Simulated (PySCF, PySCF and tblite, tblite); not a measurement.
# C5H2N2O2: a path driven as rotation about a bond, and NMR exchange, part 2 of 2

PySCF and tblite. Atoms count from 0. Earlier steps stand in the parts before.

## Step 11: Single-point energy, saddle of leg 1: PBE0/def2-SVP

The job: settings as JSON, then the geometry in Å.

```
{"job": {"kind": "sp", "xc": "PBE0", "basis": "def2-SVP", "pop": false}, "charge": 0, "multiplicity": 1}
N      3.417251    -1.153644    -0.633488
C      2.499971    -0.520511    -0.376328
C      1.315865     0.267491    -0.058838
O      1.370161     1.445432     0.205351
C      0.091733    -0.539363    -0.112648
C     -1.114603    -0.028988     0.206086
O     -2.243862    -0.788549     0.234429
C     -1.286948     1.329258     0.617433
N     -1.535292     2.398831     0.941999
H      0.173660    -1.576684    -0.405487
H     -2.687935    -0.833272    -0.618509
```

The log of the run:

```text
coarse grid: 10968 points
cycle   1  E = -450.4137644006  dE =  1.738e+00  |g| = 1.093e+00  |ddm| = 4.322e+00
cycle   2  E = -449.3917792648  dE =  1.022e+00  |g| = 2.467e+00  |ddm| = 4.473e+00
cycle   3  E = -450.6587298775  dE = -1.267e+00  |g| = 2.366e-01  |ddm| = 3.422e+00
cycle   4  E = -450.6667952332  dE = -8.065e-03  |g| = 1.347e-01  |ddm| = 3.678e-01
cycle   5  E = -450.6704806632  dE = -3.685e-03  |g| = 3.441e-02  |ddm| = 1.439e-01
cycle   6  E = -450.6706947168  dE = -2.141e-04  |g| = 1.497e-02  |ddm| = 3.990e-02
cycle   7  E = -450.6707406433  dE = -4.593e-05  |g| = 3.800e-03  |ddm| = 1.441e-02
cycle   8  E = -450.6707433128  dE = -2.669e-06  |g| = 1.507e-03  |ddm| = 4.986e-03
final grid: 111184 points
cycle   9  E = -450.7421509328  dE = -5.756e-06  |g| = 1.138e-02  |ddm| = 3.280e-02
cycle  10  E = -450.7420676409  dE =  8.329e-05  |g| = 2.326e-02  |ddm| = 3.720e-02
cycle  11  E = -450.7421767831  dE = -1.091e-04  |g| = 2.197e-03  |ddm| = 2.659e-02
cycle  12  E = -450.7421777800  dE = -9.969e-07  |g| = 3.587e-04  |ddm| = 2.756e-03
cycle  13  E = -450.7421777998  dE = -1.978e-08  |g| = 1.925e-04  |ddm| = 4.333e-04
cycle  14  E = -450.7421778070  dE = -7.195e-09  |g| = 7.097e-05  |ddm| = 1.893e-04
cycle  15  E = -450.7421778080  dE = -1.069e-09  |g| = 1.122e-05  |ddm| = 6.753e-05
cycle  16  E = -450.7421778081  dE = -2.285e-11  |g| = 6.742e-06  |ddm| = 1.855e-05
converged SCF energy = -450.7421778081
```

Run time: 6.5 s. Hardware: 1 thread of Arm Neoverse V2, shared host; peak memory 0.57 GiB.

This run: HOMO -8.93 eV, LUMO -3.74 eV; dipole 4.86 D.

## Step 12: Shieldings, end: PBE0/def2-SVP

The job: settings as JSON, then the geometry in Å.

```
{"job": {"kind": "nmr", "xc": "PBE0", "basis": "def2-SVP", "pop": false}, "charge": 0, "multiplicity": 1}
N      3.310966    -1.208185    -0.716544
C      2.429075    -0.551786    -0.400163
C      1.283503     0.260276    -0.005813
O      1.402547     1.389815     0.412587
C      0.027892    -0.459579    -0.183586
C     -1.170781     0.093363     0.118220
O     -2.349360    -0.516384    -0.024996
C     -1.280118     1.423074     0.634500
N     -1.444260     2.475659     1.049649
H      0.076154    -1.468887    -0.571652
H     -2.248486    -1.413093    -0.375508
```

The log of the run:

```text
coarse grid: 10968 points
cycle   1  E = -450.4289701919  dE =  1.764e+00  |g| = 1.078e+00  |ddm| = 4.358e+00
cycle   2  E = -449.3869564991  dE =  1.042e+00  |g| = 2.472e+00  |ddm| = 4.599e+00
cycle   3  E = -450.6715584524  dE = -1.285e+00  |g| = 2.231e-01  |ddm| = 3.576e+00
cycle   4  E = -450.6786810128  dE = -7.123e-03  |g| = 1.322e-01  |ddm| = 3.464e-01
cycle   5  E = -450.6821774228  dE = -3.496e-03  |g| = 3.356e-02  |ddm| = 1.329e-01
cycle   6  E = -450.6823639489  dE = -1.865e-04  |g| = 1.707e-02  |ddm| = 3.630e-02
cycle   7  E = -450.6824266969  dE = -6.275e-05  |g| = 3.152e-03  |ddm| = 1.466e-02
cycle   8  E = -450.6824285672  dE = -1.870e-06  |g| = 1.233e-03  |ddm| = 4.045e-03
final grid: 111184 points
cycle   9  E = -450.7528901712  dE = -2.465e-07  |g| = 1.261e-02  |ddm| = 3.492e-02
cycle  10  E = -450.7527843417  dE =  1.058e-04  |g| = 2.612e-02  |ddm| = 4.131e-02
cycle  11  E = -450.7529217791  dE = -1.374e-04  |g| = 2.088e-03  |ddm| = 2.990e-02
cycle  12  E = -450.7529226713  dE = -8.922e-07  |g| = 4.323e-04  |ddm| = 2.502e-03
cycle  13  E = -450.7529227028  dE = -3.148e-08  |g| = 1.858e-04  |ddm| = 5.619e-04
cycle  14  E = -450.7529227098  dE = -6.941e-09  |g| = 7.803e-05  |ddm| = 2.164e-04
cycle  15  E = -450.7529227110  dE = -1.228e-09  |g| = 2.320e-05  |ddm| = 7.692e-05
cycle  16  E = -450.7529227111  dE = -1.228e-10  |g| = 6.752e-06  |ddm| = 2.869e-05
converged SCF energy = -450.7529227111

GIAO shielding tensors (ppm)
atom      isotropic    diamagn.    paramagn.     s11        s22        s33       span
  0 N      -15.277     326.270    -341.547   -172.820   -135.354    262.341    435.161
  1 C       86.123     275.681    -189.559    -22.079     -7.184    287.632    309.711
  2 C       34.280     253.215    -218.935    -67.633     56.641    113.832    181.465
  3 O     -271.087     392.368    -663.455   -840.287   -385.914    412.940   1253.227
  4 C       80.428     263.036    -182.608     -9.310    106.619    143.975    153.285
  5 C       54.228     256.507    -202.279    -43.059     72.558    133.184    176.244
  6 O      201.630     374.948    -173.318    119.105    213.631    272.156    153.051
  7 C       88.837     272.830    -183.993    -14.112     -9.512    290.133    304.245
  8 N      -48.425     325.734    -374.159   -200.777   -179.470    234.973    435.751
  9 H       25.747      35.999     -10.252     21.831     24.604     30.805      8.974
 10 H       26.773      30.491      -3.718     20.756     25.308     34.256     13.500
```

It took 12 s on 1 thread of Arm Neoverse V2, shared host; peak memory 0.72 GiB.

Key values: HOMO -8.57 eV, LUMO -3.45 eV; dipole 5.59 D.

## Step 13: Second level: PBE0/def2-SVP + D3(BJ)

The job: settings as JSON, then the geometry in Å.

```
{"job": {"smiles": "N#CC(=O)C=C(O)C#N", "charge": 0, "mult": 1, "motion": "rotation", "what": "enol ether", "atoms": [5, 6], "drives": [{"terms": [["t", [4, 5, 6, 10], 0.5], ["t", [7, 5, 6, 10], 0.5]], "by": 180, "n": 12}], "study": "path", "level": {"kind": "nmr", "xc": "PBE0", "basis": "def2-SVP", "wide": true}, "fields": [90, 200, 800], "first": 3, "seed": 697, "kind": "pathvar"}, "charge": 0, "multiplicity": 1}
N      3.529618    -1.060565    -0.552309
C      2.566238    -0.489191    -0.320130
C      1.334225     0.230517    -0.025653
O      1.330821     1.393674     0.316125
C      0.151759    -0.604062    -0.190579
C     -1.087269    -0.109075     0.039372
O     -2.178744    -0.872869    -0.110601
C     -1.296712     1.242860     0.450435
N     -1.617637     2.291722     0.780334
H      0.265664    -1.631517    -0.499681
H     -2.992537    -0.388822     0.086725
```

The log of the run:

```text
stationary points (kcal/mol above the start)
  n  kind          group   xTB      DFT    lowest mode
  0  minimum      Cs       0.00     0.00      42.3
  1  saddle       C1       8.23     7.70    -562.6
  2  minimum      Cs       0.04     0.94      41.2

GFN2-xTB energies: T/K, barrier G, reaction G (kcal/mol), k forward, k back (1/s)
 150.00     7.33     0.16        133        230
 200.00     7.32     0.17   8.33e+04   1.28e+05
 250.00     7.33     0.18    4.1e+06    5.9e+06
 298.15     7.34     0.19   5.17e+07   7.14e+07
 350.00     7.37     0.20   3.67e+08   4.92e+08
 400.00     7.40     0.22   1.51e+09   1.98e+09
 500.00     7.49     0.25    1.1e+10   1.42e+10

PBE0/pcSseg-1 + D3(BJ) energies: T/K, barrier G, reaction G (kcal/mol), k forward, k back (1/s)
 150.00     6.25     1.14   4.89e+03   2.27e+05
 200.00     6.25     1.15   1.25e+06   2.25e+07
 250.00     6.25     1.16   3.57e+07   3.69e+08
 298.15     6.27     1.17   3.18e+08   2.29e+09
 350.00     6.29     1.18   1.72e+09   9.44e+09
 400.00     6.33     1.20   5.84e+09   2.63e+10
 500.00     6.42     1.23   3.26e+10   1.12e+11

PBE0/def2-SVP + D3(BJ) energies: T/K, barrier G, reaction G (kcal/mol), k forward, k back (1/s)
 150.00     6.80     1.06        784   2.77e+04
 200.00     6.79     1.07   3.16e+05   4.66e+06
 250.00     6.80     1.08   1.19e+07   1.05e+08
 298.15     6.81     1.09   1.26e+08   7.96e+08
 350.00     6.84     1.10   7.85e+08   3.84e+09
 400.00     6.87     1.12   2.94e+09    1.2e+10
 500.00     6.97     1.15   1.88e+10   5.96e+10
```

Wall time 82 s (1 thread of Arm Neoverse V2, shared host); peak memory 0.82 GiB. This counts the runs that the step sums up.

Barriers by level (kcal/mol; entropies in cal/(mol K)). Zero-point and thermal terms come from xTB in every row. ΔG‡ leaves symmetry out; the rate counts equivalent paths (a factor of 2); effective ΔG‡, where given, is the barrier that would give that rate by Eyring's equation alone:

| level | ΔE‡ | with zero-point | ΔH‡ | ΔS‡ | ΔG‡ (298 K) | ΔE of reaction | k at 298 K (1/s) | effective ΔG‡ |
| --- | --- | --- | --- | --- | --- | --- | --- | --- |
| GFN2-xTB | 8.23 | 7.35 | 7.23 | -0.4 | 7.34 | 0.04 | 5.2e+07 | 6.93 |
| PBE0/pcSseg-1 + D3(BJ) | 7.15 | 6.28 | 6.15 | -0.4 | 6.27 | 1.02 | 3.2e+08 | 5.85 |
| PBE0/def2-SVP + D3(BJ) | 7.70 | 6.82 | 6.70 | -0.4 | 6.81 | 0.94 | 1.3e+08 | 6.40 |

## Step 14: Summary of results

This closing draws on all 2 parts.

| quantity | value |
| --- | --- |
| barrier (PBE0/pcSseg-1 + D3(BJ)) | ΔE‡ 7.2, ΔG‡(298 K) 6.3 kcal/mol |
| barrier (GFN2-xTB) | ΔE‡ 8.2 kcal/mol |
| rate at 298 K | 3.2e+08 s⁻¹ |
| end of the path | 1.0 kcal/mol from the start |

The barrier is 7.2 kcal/mol at the DFT level (xTB: 8.2); with thermal terms and the count of paths the DFT value gives a rate of 3.2e+08 s⁻¹ at 298 K. An error of 1.4 kcal/mol changes that rate tenfold. PBE0/def2-SVP + D3(BJ) moves the barrier from 7.2 to 7.7 kcal/mol.
